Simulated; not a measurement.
# Mn2GaCu3: from a guess to a relaxed structure, part 2 of 4

Where does this trial cell of Mn2GaCu3 go when cell and atoms are let free?

DFT PBE, scalar-relativistic, plane waves, PAW.

## 3. A loose first relaxation

The input, input.yaml:

```yaml
crystal:
  lattice:
    - [3.81862561, 0.0, 0.0]
    - [-1.90931281, 3.30702679, 0.0]
    - [0.0, 0.0, 7.33485513]
  atoms:
    - { symbol: Mn, position: [0.0, 0.0, 0.74155328], spin: 4.0 }
    - { symbol: Mn, position: [0.0, 0.0, 0.25844672], spin: 4.0 }
    - { symbol: Ga, position: [0.0, 0.0, 0.0] }
    - { symbol: Cu, position: [0.33333333, 0.66666667, 0.5] }
    - { symbol: Cu, position: [0.66666667, 0.33333333, 0.5] }
    - { symbol: Cu, position: [0.0, 0.0, 0.5] }
basis:
  ecutwfc: 420
kpoints:
  mp_grid: { grid: [6, 6, 4] }
hamiltonian:
  xc: pbe
scf:
  occupations: { method: gaussian, width: 0.1 }
  lower_state_search: "off"
output:
  forces: true
  stress: true
  eigenvalues: true
  populations: true
magnetization:
  spin_polarized: true
relax:
  adjacent_minimum: "off"
  f_tol: 0.04
  max_steps: 70
  cell: { stress_tol: 0.4 }
```

Launch:

```sh
> dft run input.yaml --threads 1 --pin off --max-ram 2560MiB --backend cpu --events-out ev --progress --plain --runs-dir out
```

Output:

```text
Warning: RAYON_NUM_THREADS=1 ignored (pool sized by the plan → 1); use --threads N
Engine: dft, x86_64-unknown-linux-gnu
Pseudopotentials: kind: paw
Pseudopotential: Mn, paw, valence charge 15, recommended cutoff 420 eV (normal), Mn.paw
Pseudopotential: Ga, paw, valence charge 13, recommended cutoff 420 eV (normal), Ga.paw
Pseudopotential: Cu, paw, valence charge 19, recommended cutoff 420 eV (normal), Cu.paw
Functional definition: PBE
  parameter kappa = 0.804
  parameter beta = 0.06672455060314922
  exchange = pbe_x(kappa = kappa, mu = beta*pi^2/3)
  correlation = pbe_c(beta = beta)
Crystal: 6 atoms, lattice volume = 92.627 Å³
Basis set: ecut = 420 eV, 1813 PW (Γ), exchange–correlation on 54×54×100 points (8 copies of the dense FFT grid, shifted against one another)
Bands: 65, of which v1, the nominal top of the filled ones, is band 50 counted from 1 (49 counted from 0)
Symmetry: 24 space group operations
Space group: P6/mmm (ITA 191), of the structure as read, at distance tolerance 4.5e-5 Å
Magnetic group: BNS 191.233 (UNI 1463), of the structure as read, at distance tolerance 4.5e-5 Å
k-points: 21 of 144
Non-local potential: Mn, projectors of the file, l = 0: 3, l = 1: 2, l = 2: 3, l = 3: 1
Non-local potential: Ga, projectors of the file, l = 0: 2, l = 1: 2, l = 2: 3, l = 3: 1
Non-local potential: Cu, projectors of the file, l = 0: 3, l = 1: 2, l = 2: 3, l = 3: 1
PAW form: soft (Blöchl's): semilocal exchange-correlation on the pseudo side does not see the compensation charge
PAW one-centre angular grid: Mn, 590 points (default); XC on 64 Gauss nodes
PAW one-centre angular grid: Ga, 590 points (default); XC on 64 Gauss nodes
PAW one-centre angular grid: Cu, 590 points (default); XC on 64 Gauss nodes
Initial density: superposition of atomic densities (chi_scale 0.1, normalization cell)
Starting moments: Σ|m| = 8 μB on 2 of 6 sites
Initial wavefunctions: pseudopotential atomic-orbital guess
Functional: x = pbe(κ = 0.804, μ = 0.2195149727645171), c = pbe(β = 0.06672455060314922)
SCF iter   1: F=—  HF=-31452.020798 eV  |F-HF|=—  |Δ(HF+E_count)|=         —  Δρ=4.01e-1 (↑2.37e-1 ↓4.01e-1)  dr2=3.65e2  dr2_m=1.41e1  M=3.263 μB ∫|m|=3.842 μB  β_m=0.30  ethr=3.10e-3  ⟨swp⟩=5.3  Hψ=10283  notcnv=0  defer=20
preconditioner: auto → Kerker (q_TF=auto, 2.763 Å⁻¹)  [metal: Δε(μ)=0.004 eV  Ē_g=10.123 eV  σ=0.100 eV  W_gap=0.02  n_scr=36 (ndim 8)  ℏωp=29.9 eV  f_vac=0.057  D(μ)=12.55/eV (n_scr^D=172)]
spin=Collinear: Kerker preconditioning applied to the charge; magnetization (m = ρ↑ − ρ↓) channel mixes plain (no charge-response kernel on spin).
SCF iter   2: F=—  HF=-31458.190900 eV  |F-HF|=—  |Δ(HF+E_count)|=    6.17e0  Δρ=2.03e-1 (↑2.03e-1 ↓1.44e-1)  dr2=7.66e1  dr2_m=2.50e0  M=6.538 μB ∫|m|=6.876 μB  β_m=0.30  ethr=3.10e-3  ⟨swp⟩=4.2  Hψ=7579  notcnv=0  defer=228
SCF iter   3: F=—  HF=-31441.855556 eV  |F-HF|=—  |Δ(HF+E_count)|=    1.63e1  Δρ=6.44e-2 (↑6.44e-2 ↓6.04e-2)  dr2=9.03e0  dr2_m=4.71e-1  M=7.426 μB ∫|m|=7.837 μB  β_m=0.30  ethr=3.10e-3  ⟨swp⟩=3.9  Hψ=6956  notcnv=0  defer=271
SCF iter   4: F=—  HF=-31440.396591 eV  |F-HF|=—  |Δ(HF+E_count)|=    1.46e0  Δρ=3.17e-2 (↑2.29e-2 ↓3.17e-2)  dr2=7.42e-1  dr2_m=4.55e-1  M=7.189 μB ∫|m|=7.635 μB  β_m=0.30  ethr=3.10e-3  ⟨swp⟩=3.0  Hψ=5620  notcnv=0  defer=274
SCF iter   5: F=—  HF=-31440.391316 eV  |F-HF|=—  |Δ(HF+E_count)|=   5.27e-3  Δρ=2.54e-2 (↑1.81e-2 ↓2.54e-2)  dr2=6.44e-1  dr2_m=2.71e-1  M=7.113 μB ∫|m|=7.587 μB  β_m=0.30  ethr=7.42e-4  ⟨swp⟩=2.0  Hψ=3493  notcnv=0  defer=277
Mixer restart at iter 5: flushing history
spin-set hold released at iteration 5 (the charge has settled, or the pull on large starting moments outlasts its swing): the magnetisation degrees of freedom join the quasi-Newton model from the next iteration; the mixer history was flushed
SCF iter   6: F=—  HF=-31440.401823 eV  |F-HF|=—  |Δ(HF+E_count)|=   1.05e-2  Δρ=1.80e-2 (↑1.34e-2 ↓1.80e-2)  dr2=3.63e-1  dr2_m=1.58e-1  M=7.049 μB ∫|m|=7.546 μB  β_m=0.65  ethr=6.44e-4  ⟨swp⟩=2.0  Hψ=2786  notcnv=0  defer=277
SCF iter   7: F=—  HF=-31440.567180 eV  |F-HF|=—  |Δ(HF+E_count)|=   1.65e-1  Δρ=2.02e-2 (↑1.76e-2 ↓2.02e-2)  dr2=9.19e-1  dr2_m=2.47e-2  M=6.837 μB ∫|m|=7.423 μB  β_m=0.49  ethr=3.63e-4  ⟨swp⟩=2.6  Hψ=4952  notcnv=0  defer=278
SCF iter   8: F=—  HF=-31440.406819 eV  |F-HF|=—  |Δ(HF+E_count)|=   1.60e-1  Δρ=3.63e-3 (↑1.95e-3 ↓3.63e-3)  dr2=4.99e-2  dr2_m=2.10e-3  M=6.776 μB ∫|m|=7.379 μB  β_m=0.74  ethr=3.63e-4  ⟨swp⟩=2.1  Hψ=4371  notcnv=0  defer=279
SCF iter   9: F=—  HF=-31440.403317 eV  |F-HF|=—  |Δ(HF+E_count)|=   3.50e-3  Δρ=2.83e-3 (↑2.46e-3 ↓2.83e-3)  dr2=1.40e-2  dr2_m=4.40e-4  M=6.747 μB ∫|m|=7.358 μB  β_m=0.81  ethr=4.99e-5  ⟨swp⟩=2.0  Hψ=3802  notcnv=0  defer=280
SCF iter  10: F=—  HF=-31440.403909 eV  |F-HF|=—  |Δ(HF+E_count)|=   5.92e-4  Δρ=1.64e-3 (↑1.64e-3 ↓1.43e-3)  dr2=1.05e-2  dr2_m=3.06e-5  M=6.738 μB ∫|m|=7.350 μB  β_m=0.71  ethr=1.40e-5  ⟨swp⟩=2.0  Hψ=4279  notcnv=0  defer=280
SCF iter  11: F=—  HF=-31440.402253 eV  |F-HF|=—  |Δ(HF+E_count)|=   1.66e-3  Δρ=5.98e-4 (↑5.89e-4 ↓5.98e-4)  dr2=1.10e-3  dr2_m=1.12e-5  M=6.738 μB ∫|m|=7.351 μB  β_m=0.81  ethr=1.05e-5  ⟨swp⟩=2.0  Hψ=3671  notcnv=0  defer=280
SCF iter  12: F=—  HF=-31440.402303 eV  |F-HF|=—  |Δ(HF+E_count)|=   4.95e-5  Δρ=6.89e-4 (↑4.69e-4 ↓6.89e-4)  dr2=1.30e-3  dr2_m=1.60e-5  M=6.735 μB ∫|m|=7.350 μB  β_m=0.81  ethr=1.10e-6  ⟨swp⟩=2.0  Hψ=3578  notcnv=0  defer=280
SCF iter  13: F=—  HF=-31440.402315 eV  |F-HF|=—  |Δ(HF+E_count)|=   1.24e-5  Δρ=4.98e-4 (↑4.27e-4 ↓4.98e-4)  dr2=6.17e-4  dr2_m=8.36e-6  M=6.734 μB ∫|m|=7.348 μB  β_m=0.65  ethr=1.10e-6  ⟨swp⟩=2.0  Hψ=3524  notcnv=0  defer=280
SCF iter  14: F=—  HF=-31440.402232 eV  |F-HF|=—  |Δ(HF+E_count)|=   8.36e-5  Δρ=1.12e-4 (↑1.12e-4 ↓6.02e-5)  dr2=3.99e-5  dr2_m=1.81e-6  M=6.734 μB ∫|m|=7.349 μB  β_m=0.82  ethr=6.17e-7  ⟨swp⟩=2.0  Hψ=3456  notcnv=0  defer=280
SCF iter  15: F=—  HF=-31440.402118 eV  |F-HF|=—  |Δ(HF+E_count)|=   1.14e-4  Δρ=4.28e-5 (↑3.68e-5 ↓4.28e-5)  dr2=5.00e-6  dr2_m=1.61e-7  M=6.734 μB ∫|m|=7.350 μB  β_m=0.70  ethr=3.99e-8  ⟨swp⟩=2.0  Hψ=4132  notcnv=0  defer=280
SCF iter  16: F=—  HF=-31440.402117 eV  |F-HF|=—  |Δ(HF+E_count)|=   4.82e-7  Δρ=5.48e-5 (↑4.23e-5 ↓5.48e-5)  dr2=7.49e-6  dr2_m=4.65e-8  M=6.734 μB ∫|m|=7.350 μB  β_m=0.70  ethr=5.00e-9  ⟨swp⟩=2.0  Hψ=4188  notcnv=0  defer=280
SCF iter  17: F=—  HF=-31440.402116 eV  |F-HF|=—  |Δ(HF+E_count)|=   1.04e-6  Δρ=1.56e-5 (↑1.36e-5 ↓1.56e-5)  dr2=8.47e-7  dr2_m=5.30e-9  M=6.734 μB ∫|m|=7.350 μB  β_m=0.74  ethr=5.00e-9  ⟨swp⟩=2.0  Hψ=3691  notcnv=0  defer=280
SCF iter  18: F=—  HF=-31440.402116 eV  |F-HF|=—  |Δ(HF+E_count)|=   3.29e-8  Δρ=1.60e-5 (↑1.32e-5 ↓1.60e-5)  dr2=6.29e-7  dr2_m=5.70e-9  M=6.734 μB ∫|m|=7.350 μB  β_m=0.72  ethr=8.47e-10  ⟨swp⟩=2.0  Hψ=3565  notcnv=0  defer=280
iter 19 did not close the SCF: its close was put off until two iterations running show no level that it waits for move by more than its bar (scf_convergence_deferred on its scf_iter line)
SCF iter  19: F=-31440.402116 eV  HF=-31440.402116 eV  |F-HF|=6.07e-8  |Δ(HF+E_count)|=   5.50e-8  Δρ=4.96e-6 (↑4.26e-6 ↓4.96e-6)  dr2=7.50e-8  dr2_m=1.04e-9  M=6.734 μB ∫|m|=7.350 μB  β_m=0.79  ethr=1.00e-10  ⟨swp⟩=10.0  Hψ=13169  notcnv=0
iter 20 did not close the SCF: its close was put off until two iterations running show no level that it waits for move by more than its bar (scf_convergence_deferred on its scf_iter line)
SCF iter  20: F=-31440.402116 eV  HF=-31440.402116 eV  |F-HF|=4.09e-9  |Δ(HF+E_count)|=   3.28e-9  Δρ=1.89e-6 (↑1.21e-6 ↓1.89e-6)  dr2=9.42e-9  dr2_m=2.09e-10  M=6.734 μB ∫|m|=7.350 μB  β_m=0.86  ethr=7.50e-11  ⟨swp⟩=2.7  Hψ=8822  notcnv=0
SCF iter  21: F=-31440.402116 eV  HF=-31440.402116 eV  |F-HF|=7.10e-9  |Δ(HF+E_count)|=   1.56e-9  Δρ=1.98e-6 (↑1.98e-6 ↓1.15e-6)  dr2=7.53e-9  dr2_m=1.89e-10  M=6.734 μB ∫|m|=7.350 μB  ethr=9.42e-12  ⟨swp⟩=2.0  Hψ=8054  notcnv=0
SCF 1 converged in 21 iterations: F = -31440.402116 eV  dr2 = 7.53e-9
relax step   1: F+E_penalty+E_count = -31440.40211607 eV  Δ(F+E_penalty+E_count) = +0.000e0 eV  max|allowed force component| = 2.857e0 eV/Å  Δτ_max = 0.0000 Å  P = +66.368 GPa  Ω = 92.627 Å³  (21 SCF iters, dr2 threshold 1.00e-7 eV, accepted)
[... from here on, the SCF cycles and remarks between the steps are left out ...]
relax step   2: F+E_penalty+E_count = -31444.11030853 eV  Δ(F+E_penalty+E_count) = -3.708e0 eV  max|allowed force component| = 1.372e0 eV/Å  Δτ_max = 0.0088 Å  P = +46.345 GPa  Ω = 99.111 Å³  energy of the carried Pulay correction = -4.401e-3 eV  (13 SCF iters, dr2 threshold 6.00e-7 eV, accepted)
relax step   3: F+E_penalty+E_count = -31446.71973354 eV  Δ(F+E_penalty+E_count) = -2.609e0 eV  max|allowed force component| = 4.657e-1 eV/Å  Δτ_max = 0.0064 Å  P = +30.408 GPa  Ω = 106.526 Å³  energy of the carried Pulay correction = -9.084e-3 eV  (13 SCF iters, dr2 threshold 6.00e-7 eV, accepted)
relax step   4: F+E_penalty+E_count = -31448.40662018 eV  Δ(F+E_penalty+E_count) = -1.687e0 eV  max|allowed force component| = 1.203e-1 eV/Å  Δτ_max = 0.0008 Å  P = +18.290 GPa  Ω = 114.371 Å³  energy of the carried Pulay correction = -1.368e-2 eV  (14 SCF iters, dr2 threshold 6.00e-7 eV, accepted)
relax step   5: F+E_penalty+E_count = -31449.38688132 eV  Δ(F+E_penalty+E_count) = -9.803e-1 eV  max|allowed force component| = 4.478e-2 eV/Å  Δτ_max = 0.0022 Å  P = +8.480 GPa  Ω = 122.856 Å³  energy of the carried Pulay correction = -1.827e-2 eV  (13 SCF iters, dr2 threshold 6.00e-7 eV, accepted)
relax step   6: F+E_penalty+E_count = -31449.65950628 eV  Δ(F+E_penalty+E_count) = -2.726e-1 eV  max|allowed force component| = 1.550e-2 eV/Å  Δτ_max = 0.0055 Å  P = -0.866 GPa  Ω = 131.029 Å³  energy of the carried Pulay correction = -2.238e-2 eV  (14 SCF iters, dr2 threshold 6.00e-7 eV, accepted)
relax step   7: F+E_penalty+E_count = -31449.66273171 eV  Δ(F+E_penalty+E_count) = -3.225e-3 eV  max|allowed force component| = 8.501e-3 eV/Å  Δτ_max = 0.0002 Å  P = +0.018 GPa  Ω = 130.227 Å³  energy of the carried Pulay correction = -2.199e-2 eV  (9 SCF iters, dr2 threshold 6.00e-7 eV, accepted)
relax step   8: F+E_penalty+E_count = -31450.20266931 eV  Δ(F+E_penalty+E_count) = -5.399e-1 eV  max|allowed force component| = 4.600e-3 eV/Å  Δτ_max = 0.0000 Å  P = +6.258 GPa  Ω = 130.227 Å³  stress off target by 1.35e1 GPa  SCF on the basis re-selected at this cell (its energy is not comparable with the rows above)  (16 SCF iters)
relax step   9: F+E_penalty+E_count = -31450.44738380 eV  Δ(F+E_penalty+E_count) = -2.447e-1 eV  max|allowed force component| = 3.388e-2 eV/Å  Δτ_max = 0.0026 Å  P = +3.251 GPa  Ω = 135.804 Å³  energy of the carried Pulay correction = -2.316e-3 eV  (13 SCF iters, dr2 threshold 6.00e-7 eV, accepted)
relax step  10: F+E_penalty+E_count = -31450.57840866 eV  Δ(F+E_penalty+E_count) = -1.310e-1 eV  max|allowed force component| = 4.542e-2 eV/Å  Δτ_max = 0.0106 Å  P = +0.493 GPa  Ω = 142.319 Å³  energy of the carried Pulay correction = -6.476e-3 eV  (14 SCF iters, dr2 threshold 6.00e-7 eV, accepted)
relax step  11: F+E_penalty+E_count = -31450.57924623 eV  Δ(F+E_penalty+E_count) = -8.376e-4 eV  max|allowed force component| = 1.363e-2 eV/Å  Δτ_max = 0.0030 Å  P = -0.108 GPa  Ω = 143.977 Å³  energy of the carried Pulay correction = -7.805e-3 eV  (10 SCF iters, dr2 threshold 6.00e-7 eV, accepted)
relax step  12: F+E_penalty+E_count = -31450.58496056 eV  Δ(F+E_penalty+E_count) = -5.714e-3 eV  max|allowed force component| = 1.437e-2 eV/Å  Δτ_max = 0.0000 Å  P = -0.138 GPa  Ω = 143.977 Å³  stress off target by 1.81e-1 GPa  SCF on the basis re-selected at this cell (its energy is not comparable with the rows above)  (13 SCF iters)
basis re-selected at this cell: Δ(F+E_penalty+E_count) = -5.714e-3 eV, ΔP = -0.030 GPa vs the last step (what re-selecting the basis moved, of the pressure what is left beyond the Pulay correction that the steps carried, after the strain that the cell walked since its last selection, with what the two solves' SCF thresholds leave and, on support functions, any second-order correction that the steps lacked; it is no measure of the basis error at this ecutwfc). The dense FFT grid was sized anew with the basis: this SCF ran on 30×30×72 points, the steps before it on 30×30×64, so part of this shift can come from that change (see relax.cell in the input reference). This SCF's stress stands 1.81e-1 GPa from its target on what of the cell is left free (relax.cell.stress_tol is 4.00e-1 GPa) and its largest allowed force component is 1.44e-2 eV/Å (relax.f_tol is 4.00e-2 eV/Å): within both
SCF converged after 13 iterations
Magnetization: 9.1419 μB (54.5710 up, 45.4290 down)
Absolute magnetization: 9.8274 μB (∫|ρ↑−ρ↓|, with the PAW one-centre terms)
Spin contamination: 0.3841 ħ² per cell (⟨S²⟩ above its minimum at these occupations)
Per-site moments (μB) at R_I (Å): [(4.002369769511571, 0.9698985707078089), (4.00236976951157, 0.9698985707078088), (-0.08019307859962688, 1.039733035571223), (0.05087933089707136, 0.9837481835802833), (0.05087933089707166, 0.9837481835802833), (0.11616273602966803, 0.9698985707078088)]
Free energy (F): -31450.584961 eV
Harris-Foulkes:  -31450.584961 eV  (|F-HF|=1.71e-8)
Internal energy: -31450.559864 eV  (E = F + TS)
E sigma→0 (E₀):  -31450.572412 eV
Entropy (-TS):   -0.025096 eV (-4.183 meV/atom)
Fermi energy:    7.056768 eV
--- Per-component energies (eV) ---
  E_band       = -2429.356479
  E_kinetic    = 1605.533515
  E_local      = -34882.168414  (includes V_loc(G=0)·N_el)
  E_nonlocal   = 2088.694059
  E_hartree    = 15902.702985
  E_xc         = -554.869467
  E_vxc        = -681.299769  (∫ρ·V_xc dr)
  E_paw        = -9580.062851  (= ΣΔE_a)
  E_vpaw       = -2365.532715  (= ΣTr[D̂ρ^β])
  E_aug_tail   = 0.000710  (compensation charges beyond the density's cutoff)
  E_ewald      = -6030.390401
  E_smearing   = -0.025096  (= −TS)
  E_closure    = -0.000000  (closes the sum)
  Σ components = -31450.584961   (vs F -31450.584961, Δ=0.00e0)
--- Forces (eV/Å), atoms counted from 1 ---
  atom   1  Mn    -0.00000000    -0.00000000    -0.01436852
  atom   2  Mn     0.00000000     0.00000000     0.01436852
  atom   3  Ga     0.00000000    -0.00000000     0.00000000
  atom   4  Cu     0.00000000     0.00000000     0.00000000
  atom   5  Cu     0.00000000    -0.00000000    -0.00000000
  atom   6  Cu     0.00000000     0.00000000     0.00000000
  max |Σ_I F_I| component: 2.89e-18 eV/Å
--- Stress (GPa, compression-positive) ---
       -0.117322      -0.000000      -0.000000
        0.000000      -0.117322       0.000000
       -0.000000       0.000000      -0.180790
  P = ⅓ Tr σ = -0.1385 GPa (-1.385 kbar)
--- Band table (eV; the first three rows and the last of 42) ---
  k-point 0 ↑: bands = ["-106.1259", "-105.4236", "-105.4057", "-74.9407", "-74.9406", "-63.6287", "-63.4222", "-63.4222", "-62.8876", "-62.8876", "-62.7985", "-62.7985", "-62.6738", "-62.6572", "-43.7877", "-43.7877", "-43.7877", "-43.7877", "-43.4821", "-43.4805", "-7.6486", "-7.6486", "-7.5531", "-7.5363", "-7.5363", "-0.6580", "0.7632", "2.7270", "2.8960", "3.0857", "3.0857", "3.3922", "3.3922", "3.4964", "3.5032", "3.5032", "3.7119", "3.7119", "3.7369", "3.9343", "3.9343", "4.1203", "4.1203", "4.2935", "4.2935", "4.3122", "4.3122", "4.5315", "4.5315", "5.0295", "5.0455", "5.2288", "5.2288", "6.6050", "8.6981", "11.0224", "11.0224", "12.8666", "12.8666", "13.2039", "13.2039", "14.1158", "14.1650", "14.1650", "14.4424"]
[... 3 lines left out ...]
--- Relaxed structure (10 steps of the walk, 10 accepted, 2 SCFs on fresh bases) ---
  F+E_penalty+E_count = -31450.58496056 eV   max|allowed force component| = 1.437e-2 eV/Å   (the final SCF, on the basis selected at the relaxed cell)
  cell:  # Å, volume = 143.9774 Å³
    - [4.130671117126415, 3.1226472969174665e-9, 2.8978792348104605e-17]
    - [-2.065335561267499, 3.577266120548798, -1.4489396193024302e-17]
    - [5.566276071269112e-17, 9.158295777301323e-33, 9.743668394080155]
  atoms:
    - { symbol: Mn, position: [-8.556801603298389e-21, 7.469394993006034e-30, 0.7413125290419873] }
    - { symbol: Mn, position: [8.556801603296078e-21, -7.469353539226451e-30, 0.25868747095801276] }
    - { symbol: Ga, position: [-7.050543341236583e-35, 6.091683698920592e-36, -7.293675616297625e-37] }
    - { symbol: Cu, position: [0.3333333333333332, 0.6666666666666665, 0.5] }
    - { symbol: Cu, position: [0.6666666666666666, 0.3333333333333333, 0.5] }
    - { symbol: Cu, position: [-7.703719777548943e-34, 1.208225956582623e-35, 0.5] }
--- Löwdin populations: 6 sites ---
  site symbol       q [e]    m [muB]
     0     Mn     14.3247     4.6045
     1     Mn     14.3247     4.6045
     2     Ga     13.7386    -0.2918
     3     Cu     18.9483     0.0500
     4     Cu     18.9483     0.0500
     5     Cu     18.9489     0.0874
  spilling = 0.007666 (of n_electrons = 100.000000)
```

Wall time 5 min (1 thread of Intel Xeon Platinum 8375C at 2.90GHz (Ice Lake), shared host); peak memory 0.71 GiB.

Step by step:

| step | E - E(step 1) (eV/cell) | largest force component (eV/Å) | pressure (GPa) | volume (Å³) |
| --- | --- | --- | --- | --- |
| 1 | 0.0000 | 2.8571 | 66.37 | 92.63 |
| 2 | -3.7082 | 1.3717 | 46.34 | 99.11 |
| 3 | -6.3176 | 0.4657 | 30.41 | 106.53 |
| 4 | -8.0045 | 0.1203 | 18.29 | 114.37 |
| 5 | -8.9848 | 0.0448 | 8.48 | 122.86 |
| 6 | -9.2574 | 0.0155 | -0.87 | 131.03 |
| 7 | -9.2606 | 0.0085 | 0.02 | 130.23 |
| 8 | -9.8006 | 0.0046 | 6.26 | 130.23 |
| 9 | -10.0453 | 0.0339 | 3.25 | 135.80 |
| 10 | -10.1763 | 0.0454 | 0.49 | 142.32 |
| 11 | -10.1771 | 0.0136 | -0.11 | 143.98 |
| 12 | -10.1828 | 0.0144 | -0.14 | 143.98 |

Step 1 is the start. Steps 8, 12 each repeat the geometry before them on a plane-wave basis chosen anew, so the energy can jump there without any move.

|  | before | after | change |
| --- | --- | --- | --- |
| a (Å) | 3.819 | 4.131 | +8.2 % |
| b (Å) | 3.819 | 4.131 | +8.2 % |
| c (Å) | 7.335 | 9.744 | +32.8 % |
| volume (Å³/atom) | 15.44 | 24.00 | +55.4 % |
| shortest distance (Å) | 1.772 | 2.351 | +32.7 % |
| space group (0.01 Å) | P6/mmm | P6/mmm | same |

The run keeps the 24 symmetry operations of the start, so it could not have lowered the symmetry.

By site:

| atom | moment in the atom's sphere (μB) | Löwdin electrons |
| --- | --- | --- |
| Mn1 | 4.00 | 14.32 |
| Mn2 | 4.00 | 14.32 |
| Ga3 | -0.08 | 13.74 |
| Cu4 | 0.05 | 18.95 |
| Cu5 | 0.05 | 18.95 |
| Cu6 | 0.12 | 18.95 |

The Löwdin counts miss 0.77 of the 100 electrons, which the atomic orbitals do not span, so they are no charges.

[end of part 2 of 4]
